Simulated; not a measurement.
# Ba2As3: a trial structure relaxed, part 2 of 3

Where does Ba2As3 go from the start given, tetradymite type (R-3m, No. 166)?

DFT PBE, scalar-relativistic, plane waves, PAW. The steps go on from the part before.

### 3 A loose first relaxation

File input.yaml:

```yaml
crystal:
  lattice:
    - [2.056585997, 1.1873704789, 9.5333193107]
    - [-2.056585997, 1.1873704789, 9.5333193107]
    - [0.0, -2.3747409579, 9.5333193107]
  atoms:
    - { symbol: Ba, position: [0.4, 0.4, 0.4] }
    - { symbol: Ba, position: [0.6, 0.6, 0.6] }
    - { symbol: As, position: [0.0, 0.0, 0.0] }
    - { symbol: As, position: [0.2095, 0.2095, 0.2095] }
    - { symbol: As, position: [0.7905, 0.7905, 0.7905] }
basis:
  ecutwfc: 420
kpoints:
  mp_grid: { grid: [6, 6, 6] }
hamiltonian:
  xc: pbe
scf:
  occupations: { method: gaussian, width: 0.1 }
  lower_state_search: "off"
output:
  forces: true
  stress: true
  eigenvalues: true
relax:
  adjacent_minimum: "off"
  f_tol: 0.04
  max_steps: 70
  cell: { stress_tol: 0.4 }
```

Launch:

```sh
$ dft run input.yaml --threads 1 --pin off --max-ram 2560MiB --backend cpu --events-out ev --progress --plain --runs-dir out
```

The program printed:

```text
Warning: RAYON_NUM_THREADS=1 ignored (pool sized by the plan → 1); use --threads N
basis.fft_grid_basis auto: the FFT boxes are laid along the combinations [[1, 0, -1], [0, 1, -1], [0, 0, 1]] of the cell's own vectors, 4.113, 4.113 and 9.825 Å long. The dense box has 30×30×72 points. Along the cell's own vectors, as sized, it would have 72×72×72, 5.76 times as many. Of the 12 symmetry operations that the crystal satisfies within crystal.symmetry.tolerance (time reversal apart; of a slab, those that keep its plane) the dense box along the cell's own vectors carries 12, and the one as laid loses 8 of those. basis.fft_grid_basis: typed keeps the cell's own vectors: state it where this run's energies or levels are differenced outside the engine with another run's, or held beside a run that keeps those vectors.
Engine: dft, aarch64-unknown-linux-gnu
Pseudopotentials: kind: paw
Pseudopotential: Ba, paw, valence charge 10, recommended cutoff 420 eV (normal), Ba.paw
Pseudopotential: As, paw, valence charge 15, recommended cutoff 420 eV (normal), As.paw
Functional definition: PBE
  parameter kappa = 0.804
  parameter beta = 0.06672455060314922
  exchange = pbe_x(kappa = kappa, mu = beta*pi^2/3)
  correlation = pbe_c(beta = beta)
Crystal: 5 atoms, lattice volume = 139.678 Å³
Basis set: ecut = 420 eV, 2701 PW (Γ), FFT grids on a1−a3, a2−a3, a3, exchange–correlation on 60×60×144 points (8 copies of the dense FFT grid, shifted against one another)
Bands: 39, of which v1, the nominal top of the filled ones, is band 33 counted from 1 (32 counted from 0)
Symmetry: 12 space group operations
Space group: R-3m (ITA 166), of the structure as read, at distance tolerance 5.2e-5 Å
k-points: 32 of 216
Non-local potential: Ba, projectors of the file, l = 0: 3, l = 1: 2, l = 2: 2, l = 3: 2
Non-local potential: As, projectors of the file, l = 0: 2, l = 1: 2, l = 2: 3, l = 3: 1
PAW form: soft (Blöchl's): semilocal exchange-correlation on the pseudo side does not see the compensation charge
PAW one-centre angular grid: Ba, 194 points (default); XC on 64 Gauss nodes
PAW one-centre angular grid: As, 590 points (default); XC on 64 Gauss nodes
Initial density: superposition of atomic densities (neutral atoms: chi_scale 0, normalization atom), corrected by the library's trained network
Initial wavefunctions: pseudopotential atomic-orbital guess
Functional: x = pbe(κ = 0.804, μ = 0.2195149727645171), c = pbe(β = 0.06672455060314922)
SCF iter   1: F=—  HF=-26466.223581 eV  |F-HF|=—  |Δ(HF+E_count)|=         —  Δρ=3.42e-3  dr2=6.50e-2  ethr=1.77e-3  ⟨swp⟩=9.6  Hψ=5908  notcnv=0
preconditioner: auto → Kerker (q_TF=auto, 2.402 Å⁻¹)  [metal: Δε(μ)=0.040 eV  Ē_g=9.574 eV  σ=0.100 eV  W_gap=0.22  n_scr=36 (ndim 8)  ℏωp=17.5 eV  f_vac=0.003  D(μ)=5.19/eV (n_scr^D=42)]
SCF iter   2: F=—  HF=-26466.217718 eV  |F-HF|=—  |Δ(HF+E_count)|=   5.86e-3  Δρ=2.02e-3  dr2=2.34e-2  ethr=1.00e-4  ⟨swp⟩=1.3  Hψ=1516  notcnv=0  defer=1
SCF iter   3: F=—  HF=-26466.216504 eV  |F-HF|=—  |Δ(HF+E_count)|=   1.21e-3  Δρ=3.83e-4  dr2=2.89e-4  ethr=3.60e-5  ⟨swp⟩=2.9  Hψ=2291  notcnv=0  defer=1
SCF iter   4: F=—  HF=-26466.216171 eV  |F-HF|=—  |Δ(HF+E_count)|=   3.33e-4  Δρ=2.52e-4  dr2=1.46e-4  ethr=4.45e-7  ⟨swp⟩=2.0  Hψ=2259  notcnv=0  defer=1
SCF iter   5: F=—  HF=-26466.216189 eV  |F-HF|=—  |Δ(HF+E_count)|=   1.81e-5  Δρ=1.08e-4  dr2=3.50e-5  ethr=2.25e-7  ⟨swp⟩=2.4  Hψ=2279  notcnv=0  defer=1
SCF iter   6: F=—  HF=-26466.216194 eV  |F-HF|=—  |Δ(HF+E_count)|=   5.32e-6  Δρ=3.29e-5  dr2=2.81e-6  ethr=5.39e-8  ⟨swp⟩=2.0  Hψ=1432  notcnv=0  defer=1
SCF iter   7: F=—  HF=-26466.216195 eV  |F-HF|=—  |Δ(HF+E_count)|=   1.00e-6  Δρ=1.40e-5  dr2=7.53e-7  ethr=4.32e-9  ⟨swp⟩=2.0  Hψ=1941  notcnv=0  defer=1
SCF iter   8: F=—  HF=-26466.216195 eV  |F-HF|=—  |Δ(HF+E_count)|=   3.21e-7  Δρ=6.55e-6  dr2=1.09e-7  ethr=1.16e-9  ⟨swp⟩=2.0  Hψ=1939  notcnv=0  defer=1
SCF iter   9: F=-26466.216195 eV  HF=-26466.216195 eV  |F-HF|=4.37e-11  |Δ(HF+E_count)|=   4.95e-8  Δρ=1.97e-6  dr2=1.30e-8  ethr=1.54e-10  ⟨swp⟩=7.2  Hψ=5159  notcnv=0
SCF 1 converged in 9 iterations: F = -26466.216195 eV  dr2 = 1.30e-8
relax step   1: F+E_penalty+E_count = -26466.21619509 eV  Δ(F+E_penalty+E_count) = +0.000e0 eV  max|allowed force component| = 3.403e0 eV/Å  Δτ_max = 0.0000 Å  P = +11.942 GPa  Ω = 139.678 Å³  (9 SCF iters, dr2 threshold 1.00e-7 eV, accepted)
Crystal: 5 atoms, lattice volume = 149.231 Å³
Basis set: ecut = 420 eV, 2895 PW (Γ), FFT grids on a1−a3, a2−a3, a3, exchange–correlation on 60×60×144 points (8 copies of the dense FFT grid, shifted against one another)
Initial density: handed on by an earlier stage of this run
Initial wavefunctions: those handed on with the density
iter 1 solved again at ethr=1.57e-3 eV; its pass at ethr=3.10e-3 eV (dr2=1.02e0 eV) is discarded
SCF iter   1: F=—  HF=-26468.230673 eV  |F-HF|=—  |Δ(HF+E_count)|=         —  Δρ=1.29e-2  dr2=1.01e0  ethr=1.57e-3  ⟨swp⟩=1.0  Hψ=6709  notcnv=0
preconditioner: auto → Kerker (q_TF=auto, 2.375 Å⁻¹)  [metal: Δε(μ)=0.013 eV  Ē_g=9.605 eV  σ=0.100 eV  W_gap=0.07  n_scr=36 (ndim 8)  ℏωp=16.9 eV  f_vac=0.001  D(μ)=8.56/eV (n_scr^D=74)]
SCF iter   2: F=—  HF=-26468.152878 eV  |F-HF|=—  |Δ(HF+E_count)|=   7.78e-2  Δρ=7.39e-3  dr2=3.95e-1  ethr=1.56e-3  ⟨swp⟩=1.8  Hψ=1312  notcnv=0
SCF iter   3: F=—  HF=-26468.114388 eV  |F-HF|=—  |Δ(HF+E_count)|=   3.85e-2  Δρ=1.68e-3  dr2=3.86e-3  ethr=6.07e-4  ⟨swp⟩=2.5  Hψ=2228  notcnv=0
SCF iter   4: F=—  HF=-26468.110987 eV  |F-HF|=—  |Δ(HF+E_count)|=   3.40e-3  Δρ=1.08e-3  dr2=2.53e-3  ethr=5.93e-6  ⟨swp⟩=2.8  Hψ=2610  notcnv=0
SCF iter   5: F=—  HF=-26468.111037 eV  |F-HF|=—  |Δ(HF+E_count)|=   5.03e-5  Δρ=4.05e-4  dr2=1.92e-3  ethr=3.89e-6  ⟨swp⟩=2.0  Hψ=1489  notcnv=0
SCF iter   6: F=—  HF=-26468.110901 eV  |F-HF|=—  |Δ(HF+E_count)|=   1.36e-4  Δρ=1.28e-4  dr2=8.35e-5  ethr=2.95e-6  ⟨swp⟩=1.3  Hψ=1249  notcnv=0
SCF iter   7: F=—  HF=-26468.110924 eV  |F-HF|=—  |Δ(HF+E_count)|=   2.26e-5  Δρ=6.48e-5  dr2=2.26e-5  ethr=1.28e-7  ⟨swp⟩=2.1  Hψ=2015  notcnv=0
SCF iter   8: F=—  HF=-26468.110921 eV  |F-HF|=—  |Δ(HF+E_count)|=   2.49e-6  Δρ=2.34e-5  dr2=1.80e-6  ethr=3.48e-8  ⟨swp⟩=2.1  Hψ=2238  notcnv=0
SCF iter   9: F=—  HF=-26468.110921 eV  |F-HF|=—  |Δ(HF+E_count)|=   4.54e-8  Δρ=9.71e-6  dr2=5.36e-7  ethr=7.69e-10  ⟨swp⟩=8.6  Hψ=6820  notcnv=0
SCF iter  10: F=-26468.110921 eV  HF=-26468.110921 eV  |F-HF|=1.12e-7  |Δ(HF+E_count)|=   2.09e-7  Δρ=4.35e-6  dr2=1.44e-7  ethr=7.69e-10  ⟨swp⟩=5.0  Hψ=4791  notcnv=0
SCF 2 converged in 10 iterations: F = -26468.110921 eV  dr2 = 1.44e-7
relax step   2: F+E_penalty+E_count = -26468.11092075 eV  Δ(F+E_penalty+E_count) = -1.895e0 eV  max|allowed force component| = 2.962e0 eV/Å  Δτ_max = 0.1949 Å  P = +5.594 GPa  Ω = 149.231 Å³  energy of the carried Pulay correction = -6.179e-4 eV  (10 SCF iters, dr2 threshold 5.00e-7 eV, accepted)
Crystal: 5 atoms, lattice volume = 152.303 Å³
Basis set: ecut = 420 eV, 2959 PW (Γ), FFT grids on a1−a3, a2−a3, a3, exchange–correlation on 60×60×144 points (8 copies of the dense FFT grid, shifted against one another)
iter 1 solved again at ethr=1.49e-3 eV; its pass at ethr=3.10e-3 eV (dr2=9.68e-1 eV) is discarded
SCF iter   1: F=—  HF=-26469.454500 eV  |F-HF|=—  |Δ(HF+E_count)|=         —  Δρ=1.11e-2  dr2=9.68e-1  ethr=1.49e-3  ⟨swp⟩=1.0  Hψ=7179  notcnv=0
preconditioner: auto → Kerker (q_TF=auto, 2.367 Å⁻¹)  [metal: Δε(μ)=0.017 eV  Ē_g=9.717 eV  σ=0.100 eV  W_gap=0.10  n_scr=36 (ndim 8)  ℏωp=16.8 eV  f_vac=0.000  D(μ)=6.81/eV (n_scr^D=50)]
SCF iter   2: F=—  HF=-26469.374352 eV  |F-HF|=—  |Δ(HF+E_count)|=   8.01e-2  Δρ=5.90e-3  dr2=3.35e-1  ethr=1.49e-3  ⟨swp⟩=2.0  Hψ=1353  notcnv=0
SCF iter   3: F=—  HF=-26469.343634 eV  |F-HF|=—  |Δ(HF+E_count)|=   3.07e-2  Δρ=1.79e-3  dr2=1.34e-2  ethr=5.16e-4  ⟨swp⟩=3.3  Hψ=2101  notcnv=0  defer=2
SCF iter   4: F=—  HF=-26469.340790 eV  |F-HF|=—  |Δ(HF+E_count)|=   2.84e-3  Δρ=1.23e-3  dr2=5.53e-3  ethr=2.06e-5  ⟨swp⟩=2.1  Hψ=2014  notcnv=0  defer=2
SCF iter   5: F=—  HF=-26469.340340 eV  |F-HF|=—  |Δ(HF+E_count)|=   4.50e-4  Δρ=5.10e-4  dr2=5.65e-3  ethr=8.51e-6  ⟨swp⟩=2.0  Hψ=2294  notcnv=0  defer=2
SCF iter   6: F=—  HF=-26469.339849 eV  |F-HF|=—  |Δ(HF+E_count)|=   4.91e-4  Δρ=3.27e-4  dr2=1.18e-3  ethr=8.51e-6  ⟨swp⟩=1.7  Hψ=1827  notcnv=0  defer=2
SCF iter   7: F=—  HF=-26469.339899 eV  |F-HF|=—  |Δ(HF+E_count)|=   4.94e-5  Δρ=2.77e-4  dr2=7.52e-4  ethr=1.82e-6  ⟨swp⟩=2.3  Hψ=1871  notcnv=0  defer=2
SCF iter   8: F=—  HF=-26469.339853 eV  |F-HF|=—  |Δ(HF+E_count)|=   4.57e-5  Δρ=1.33e-4  dr2=1.47e-4  ethr=1.16e-6  ⟨swp⟩=1.2  Hψ=1257  notcnv=0  defer=2
SCF iter   9: F=—  HF=-26469.339846 eV  |F-HF|=—  |Δ(HF+E_count)|=   7.43e-6  Δρ=2.98e-5  dr2=4.54e-6  ethr=2.27e-7  ⟨swp⟩=2.0  Hψ=1802  notcnv=0  defer=2
SCF iter  10: F=-26469.339846 eV  HF=-26469.339846 eV  |F-HF|=3.37e-8  |Δ(HF+E_count)|=   3.58e-7  Δρ=6.41e-6  dr2=1.55e-7  ethr=7.69e-10  ⟨swp⟩=6.8  Hψ=7300  notcnv=0
SCF 3 converged in 10 iterations: F = -26469.339846 eV  dr2 = 1.55e-7
relax step   3: F+E_penalty+E_count = -26469.33984589 eV  Δ(F+E_penalty+E_count) = -1.229e0 eV  max|allowed force component| = 2.610e0 eV/Å  Δτ_max = 0.1935 Å  P = +3.392 GPa  Ω = 152.303 Å³  energy of the carried Pulay correction = -8.081e-4 eV  (10 SCF iters, dr2 threshold 5.00e-7 eV, accepted)
[... from here on, the SCF cycles and remarks between the steps are left out ...]
relax step   4: F+E_penalty+E_count = -26470.51179323 eV  Δ(F+E_penalty+E_count) = -1.172e0 eV  max|allowed force component| = 2.493e0 eV/Å  Δτ_max = 0.1974 Å  P = +2.224 GPa  Ω = 154.462 Å³  energy of the carried Pulay correction = -9.394e-4 eV  (10 SCF iters, dr2 threshold 5.00e-7 eV, accepted)
relax step   5: F+E_penalty+E_count = -26471.19487380 eV  Δ(F+E_penalty+E_count) = -6.831e-1 eV  max|allowed force component| = 6.762e-1 eV/Å  Δτ_max = 0.1940 Å  P = +2.153 GPa  Ω = 156.095 Å³  energy of the carried Pulay correction = -1.037e-3 eV  (9 SCF iters, dr2 threshold 5.00e-7 eV, accepted)
relax step   6: F+E_penalty+E_count = -26471.36997325 eV  Δ(F+E_penalty+E_count) = -1.751e-1 eV  max|allowed force component| = 2.704e-1 eV/Å  Δτ_max = 0.0765 Å  P = +1.220 GPa  Ω = 159.373 Å³  energy of the carried Pulay correction = -1.231e-3 eV  (9 SCF iters, dr2 threshold 5.00e-7 eV, accepted)
relax step   7: F+E_penalty+E_count = -26471.51817413 eV  Δ(F+E_penalty+E_count) = -1.482e-1 eV  max|allowed force component| = 3.800e-1 eV/Å  Δτ_max = 0.0853 Å  P = -0.105 GPa  Ω = 163.177 Å³  energy of the carried Pulay correction = -1.450e-3 eV  (11 SCF iters, dr2 threshold 5.00e-7 eV, accepted)
relax step   8: F+E_penalty+E_count = -26471.55312520 eV  Δ(F+E_penalty+E_count) = -3.495e-2 eV  max|allowed force component| = 1.404e-1 eV/Å  Δτ_max = 0.1697 Å  P = -0.636 GPa  Ω = 163.648 Å³  energy of the carried Pulay correction = -1.477e-3 eV  (8 SCF iters, dr2 threshold 5.00e-7 eV, accepted)
relax step   9: F+E_penalty+E_count = -26471.58699471 eV  Δ(F+E_penalty+E_count) = -3.387e-2 eV  max|allowed force component| = 1.137e-1 eV/Å  Δτ_max = 0.0509 Å  P = -0.103 GPa  Ω = 163.206 Å³  energy of the carried Pulay correction = -1.452e-3 eV  (8 SCF iters, dr2 threshold 5.00e-7 eV, accepted)
relax step  10: F+E_penalty+E_count = -26471.59134704 eV  Δ(F+E_penalty+E_count) = -4.352e-3 eV  max|allowed force component| = 3.397e-2 eV/Å  Δτ_max = 0.0220 Å  P = -0.060 GPa  Ω = 163.371 Å³  energy of the carried Pulay correction = -1.461e-3 eV  (7 SCF iters, dr2 threshold 5.00e-7 eV, accepted)
Basis set: ecut = 420 eV, 3215 PW (Γ), FFT grids on a1−a3, a2−a3, a3, exchange–correlation on 64×64×128 points (8 copies of the dense FFT grid, shifted against one another)
Initial wavefunctions: pseudopotential atomic-orbital guess (no wavefunctions were taken with the density)
iter 1 solved again at ethr=8.48e-7 eV; its pass at ethr=3.10e-3 eV (dr2=5.51e-4 eV) is discarded
SCF iter   1: F=—  HF=-26471.600592 eV  |F-HF|=—  |Δ(HF+E_count)|=         —  Δρ=2.38e-4  dr2=1.12e-5  ethr=8.48e-7  ⟨swp⟩=2.7  Hψ=8326  notcnv=0
preconditioner: auto → Kerker (q_TF=auto, 2.340 Å⁻¹)  [metal: Δε(μ)=0.013 eV  Ē_g=10.200 eV  σ=0.100 eV  W_gap=0.07  n_scr=36 (ndim 8)  ℏωp=16.2 eV  f_vac=0.004  D(μ)=7.07/eV (n_scr^D=48)]
SCF iter   2: F=—  HF=-26471.600718 eV  |F-HF|=—  |Δ(HF+E_count)|=   1.26e-4  Δρ=1.28e-4  dr2=3.71e-6  ethr=1.73e-8  ⟨swp⟩=2.0  Hψ=2290  notcnv=0
SCF iter   3: F=—  HF=-26471.600824 eV  |F-HF|=—  |Δ(HF+E_count)|=   1.06e-4  Δρ=4.22e-5  dr2=5.61e-7  ethr=5.72e-9  ⟨swp⟩=2.0  Hψ=1674  notcnv=0
SCF iter   4: F=—  HF=-26471.600828 eV  |F-HF|=—  |Δ(HF+E_count)|=   3.81e-6  Δρ=3.18e-6  dr2=5.52e-8  ethr=8.63e-10  ⟨swp⟩=2.0  Hψ=1974  notcnv=0
SCF iter   5: F=—  HF=-26471.600828 eV  |F-HF|=—  |Δ(HF+E_count)|=   1.62e-8  Δρ=8.89e-7  dr2=1.27e-8  ethr=8.49e-11  ⟨swp⟩=2.0  Hψ=2008  notcnv=0
SCF iter   6: F=-26471.600828 eV  HF=-26471.600828 eV  |F-HF|=6.80e-10  |Δ(HF+E_count)|=   3.15e-9  Δρ=7.39e-7  dr2=2.56e-9  ethr=4.92e-12  ⟨swp⟩=6.2  Hψ=5432  notcnv=0
SCF 11 converged in 6 iterations: F = -26471.600828 eV  dr2 = 2.56e-9
relax step  11: F+E_penalty+E_count = -26471.60082760 eV  Δ(F+E_penalty+E_count) = -9.481e-3 eV  max|allowed force component| = 3.382e-2 eV/Å  Δτ_max = 0.0000 Å  P = +0.051 GPa  Ω = 163.371 Å³  stress off target by 6.94e-2 GPa  SCF on the basis re-selected at this cell (its energy is not comparable with the rows above)  (6 SCF iters)
basis re-selected at this cell: Δ(F+E_penalty+E_count) = -9.481e-3 eV, ΔP = +0.111 GPa vs the last step (what re-selecting the basis moved, of the pressure what is left beyond the Pulay correction that the steps carried, after the strain that the cell walked since its last selection, with what the two solves' SCF thresholds leave and, on support functions, any second-order correction that the steps lacked; it is no measure of the basis error at this ecutwfc). The dense FFT grid was sized anew with the basis: this SCF ran on 32×32×64 points, the steps before it on 30×30×72, so part of this shift can come from that change (see relax.cell in the input reference). This SCF's stress stands 6.94e-2 GPa from its target on what of the cell is left free (relax.cell.stress_tol is 4.00e-1 GPa) and its largest allowed force component is 3.38e-2 eV/Å (relax.f_tol is 4.00e-2 eV/Å): within both
SCF converged after 6 iterations
Free energy (F): -26471.600828 eV
Harris-Foulkes:  -26471.600828 eV  (|F-HF|=6.80e-10)
Internal energy: -26471.565468 eV  (E = F + TS)
E sigma→0 (E₀):  -26471.583148 eV
Entropy (-TS):   -0.035360 eV (-7.072 meV/atom)
Fermi energy:    7.788706 eV
--- Per-component energies (eV) ---
  E_band       = -874.206830
  E_kinetic    = 644.978438
  E_local      = -7180.490101  (includes V_loc(G=0)·N_el)
  E_nonlocal   = -1898.886672
  E_hartree    = 3721.266602
  E_xc         = -574.328148
  E_vxc        = -509.557010  (∫ρ·V_xc dr)
  E_paw        = -15955.482704  (= ΣΔE_a)
  E_vpaw       = 627.215296  (= ΣTr[D̂ρ^β])
  E_aug_tail   = 0.000022  (compensation charges beyond the density's cutoff)
  E_ewald      = -5228.622905
  E_smearing   = -0.035360  (= −TS)
  E_closure    = -0.000000  (closes the sum)
  Σ components = -26471.600828   (vs F -26471.600828, Δ=0.00e0)
--- Forces (eV/Å), atoms counted from 1 ---
  atom   1  Ba     0.00000000     0.00000000    -0.03382012
  atom   2  Ba     0.00000000    -0.00000000     0.03382012
  atom   3  As    -0.00000000     0.00000000     0.00000000
  atom   4  As     0.00000000     0.00000000    -0.03289830
  atom   5  As     0.00000000    -0.00000000     0.03289830
  max |Σ_I F_I| component: 9.61e-31 eV/Å
--- Stress (GPa, compression-positive) ---
        0.069404       0.000000       0.000000
        0.000000       0.069404       0.000000
       -0.000000       0.000000       0.012881
  P = ⅓ Tr σ = 0.0506 GPa (0.506 kbar)
--- Band table (eV; the first three rows and the last of 32) ---
  k-point 0: bands = ["-27.8178", "-27.8178", "-27.7831", "-27.7831", "-27.6869", "-27.6869", "-27.6668", "-27.6668", "-27.6599", "-27.6180", "-25.7448", "-25.7448", "-25.7305", "-25.7305", "-25.7215", "-19.2976", "-19.2812", "-5.4500", "-4.5056", "-4.4037", "-4.4037", "-4.3986", "-4.3986", "-4.1308", "-0.5745", "0.8036", "4.4948", "4.7043", "4.7043", "7.2963", "7.6457", "7.6457", "8.5484", "8.5484", "8.7506", "9.8305", "11.0216", "11.2857", "11.2857"]
  k-point 1: bands = ["-27.8232", "-27.8198", "-27.7823", "-27.7775", "-27.6873", "-27.6867", "-27.6681", "-27.6664", "-27.6558", "-27.6196", "-25.7448", "-25.7447", "-25.7306", "-25.7305", "-25.7215", "-19.2911", "-19.2765", "-5.2985", "-4.6360", "-4.5097", "-4.4687", "-4.4329", "-4.4094", "-3.9160", "-0.5618", "0.0472", "4.4227", "4.5598", "5.4784", "7.2443", "7.3242", "7.7642", "8.2598", "8.7329", "9.0532", "9.8928", "10.6567", "11.2966", "11.7939"]
  k-point 2: bands = ["-27.8311", "-27.8235", "-27.7811", "-27.7690", "-27.6882", "-27.6853", "-27.6715", "-27.6658", "-27.6468", "-27.6241", "-25.7448", "-25.7446", "-25.7306", "-25.7305", "-25.7214", "-19.2776", "-19.2676", "-4.9960", "-4.8318", "-4.6513", "-4.4794", "-4.4770", "-4.4418", "-3.6139", "-1.2830", "-0.4968", "4.0039", "5.0122", "5.9826", "6.8182", "7.2074", "7.4963", "7.7330", "9.5679", "10.3694", "10.3932", "11.0662", "11.7185", "11.7556"]
  k-point 31: bands = ["-27.8178", "-27.8178", "-27.7831", "-27.7831", "-27.6869", "-27.6869", "-27.6668", "-27.6668", "-27.6599", "-27.6180", "-25.7448", "-25.7448", "-25.7305", "-25.7305", "-25.7215", "-19.2954", "-19.2834", "-5.3394", "-4.8359", "-4.4105", "-4.4105", "-4.3917", "-4.3917", "-3.8773", "-0.6404", "0.8083", "4.7003", "4.7003", "4.7775", "6.5401", "7.8295", "7.8295", "8.2996", "8.2996", "9.0592", "10.7366", "10.7607", "10.7607", "11.1512"]
--- Relaxed structure (10 steps of the walk, 10 accepted, 1 SCFs on fresh bases) ---
  F+E_penalty+E_count = -26471.60082760 eV   max|allowed force component| = 3.382e-2 eV/Å   (the final SCF, on the basis selected at the relaxed cell)
  cell:  # Å, volume = 163.3709 Å³
    - [2.2971704563294293, 1.3262719813206265, 8.937122258319675]
    - [-2.2971704563294293, 1.3262719813206265, 8.937122258319675]
    - [-1.824315639651022e-33, -2.6525439626881258, 8.937122258312717]
  atoms:
    - { symbol: Ba, position: [0.40492285758092306, 0.40492285758092306, 0.40492285758092306] }
    - { symbol: Ba, position: [0.5950771424190767, 0.5950771424190767, 0.5950771424190767] }
    - { symbol: As, position: [-2.426190247941015e-20, -2.4261902479410458e-20, -2.426190249271846e-20] }
    - { symbol: As, position: [0.17165545229480195, 0.17165545229480195, 0.17165545229480195] }
    - { symbol: As, position: [0.8283445477051978, 0.8283445477051978, 0.8283445477051978] }
```

Run time: 2.7 min. Hardware: 1 thread of Arm Neoverse V1, shared host; peak memory 0.49 GiB.

Relaxation path:

| step | E - E(step 1) (eV/cell) | largest force component (eV/Å) | pressure (GPa) | volume (Å³) |
| --- | --- | --- | --- | --- |
| 1 | 0.0000 | 3.4027 | 11.94 | 139.68 |
| 2 | -1.8947 | 2.9624 | 5.59 | 149.23 |
| 3 | -3.1237 | 2.6102 | 3.39 | 152.30 |
| 4 | -4.2956 | 2.4933 | 2.22 | 154.46 |
| 5 | -4.9787 | 0.6762 | 2.15 | 156.09 |
| 6 | -5.1538 | 0.2703 | 1.22 | 159.37 |
| 7 | -5.3020 | 0.3800 | -0.10 | 163.18 |
| 8 | -5.3369 | 0.1404 | -0.64 | 163.65 |
| 9 | -5.3708 | 0.1137 | -0.10 | 163.21 |
| 10 | -5.3752 | 0.0340 | -0.06 | 163.37 |
| 11 | -5.3846 | 0.0338 | 0.05 | 163.37 |

Step 1 is the start. Step 11 repeats the geometry before it on a plane-wave basis chosen anew for that cell, so its energy need not be comparable with the rows above.

Lengths and angles in the start's conventional setting:

|  | before | after | change |
| --- | --- | --- | --- |
| a (Å) | 4.113 | 4.594 | +11.7 % |
| b (Å) | 4.113 | 4.594 | +11.7 % |
| c (Å) | 28.600 | 26.811 | -6.3 % |
| volume (Å³/atom) | 27.94 | 32.67 | +17.0 % |
| shortest distance (Å) | 2.883 | 2.666 | -7.5 % |
| space group (0.01 Å) | R-3m | R-3m | same |

Forces and stress were held to the start's 12 operations: a distortion of lower symmetry was not tested.

(Continued in part 3 of 3.)
